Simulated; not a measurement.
# Al3Co: the cost of one run

Program: an electronic-structure code. Level of theory: DFT PBE, scalar-relativistic, plane waves, PAW. These are calculated values, not measurements.

1 further run of the same task is left out (set aside as unsound or not needed).

### 1 The structure to begin with

Symmetry: Im-3m, No. 229, cubic system. The conventional cell has a = 5.137 Å, b = 5.137 Å, c = 5.137 Å, α = 90.00°, β = 90.00°, γ = 90.00°. Al (site symmetry 4/mmm) has 4 Al at 2.57 Å and 2 Co at 2.57 Å as nearest neighbours. Co (site symmetry m-3m) has 6 Al at 2.57 Å as nearest neighbours.

Structure file:

```
Al Co
1.0
    -2.56865    2.56865    2.56865
     2.56865   -2.56865    2.56865
     2.56865    2.56865   -2.56865
Al Co
3 1
Direct
  0.00000 0.50000 0.50000
  0.50000 0.00000 0.50000
  0.50000 0.50000 0.00000
  0.00000 0.00000 0.00000
```

The cell was relaxed beforehand at this level, from a database cell with other species swapped in; it is a trial structure. At a tolerance of 0.05 Å it has space group Im-3m (No. 229); it has 16.95 Å³/atom, an uncorrected energy of +0.50 eV/atom over the elements.

### 2 Bands, states and charges

File input.yaml:

```yaml
crystal:
  lattice:
    - [-2.5686461277, 2.5686461277, 2.5686461277]
    - [2.5686461277, -2.5686461277, 2.5686461277]
    - [2.5686461277, 2.5686461277, -2.5686461277]
  atoms:
    - { symbol: Al, position: [0.0, 0.5, 0.5] }
    - { symbol: Al, position: [0.5, 0.0, 0.5] }
    - { symbol: Al, position: [0.5, 0.5, 0.0] }
    - { symbol: Co, position: [0.0, 0.0, 0.0], spin: -0.37 }
basis:
  ecutwfc: 420
kpoints:
  mp_grid: { grid: [12, 12, 12] }
  band_path:
    path:
      - [[0.0, 0.0, 0.0], [0.5, -0.5, 0.5], [0.0, 0.0, 0.5], [0.0, 0.0, 0.0], [0.25, 0.25, 0.25], [0.5, -0.5, 0.5]]
      - [[0.25, 0.25, 0.25], [0.0, 0.0, 0.5]]
    npoints: 14
hamiltonian:
  xc: pbe
scf:
  occupations: { method: gaussian, width: 0.1 }
  n_extra_bands: 10
output:
  forces: true
  stress: true
  eigenvalues: true
  populations: true
  dos: { projected: true, de: 0.02, nscf_kmesh: { grid: [15, 15, 15] } }
  bader: true
  write_density: true
  write_potential: true
  elf: true
  volumetric_format: npy
magnetization:
  spin_polarized: true
checkpoint:
  read: start.run
  write: ck
  compress: false
  write_wavefunctions: false
  write_every: 100000
```

Started as:

```
> dft run input.yaml --threads 1 --pin off --max-ram 2560MiB --backend cpu --events-out ev --progress --plain --runs-dir out
```

What time and memory should one allow on 1 thread of Arm Neoverse V2, shared host?

About 52 s, with a peak of 0.43 GiB.
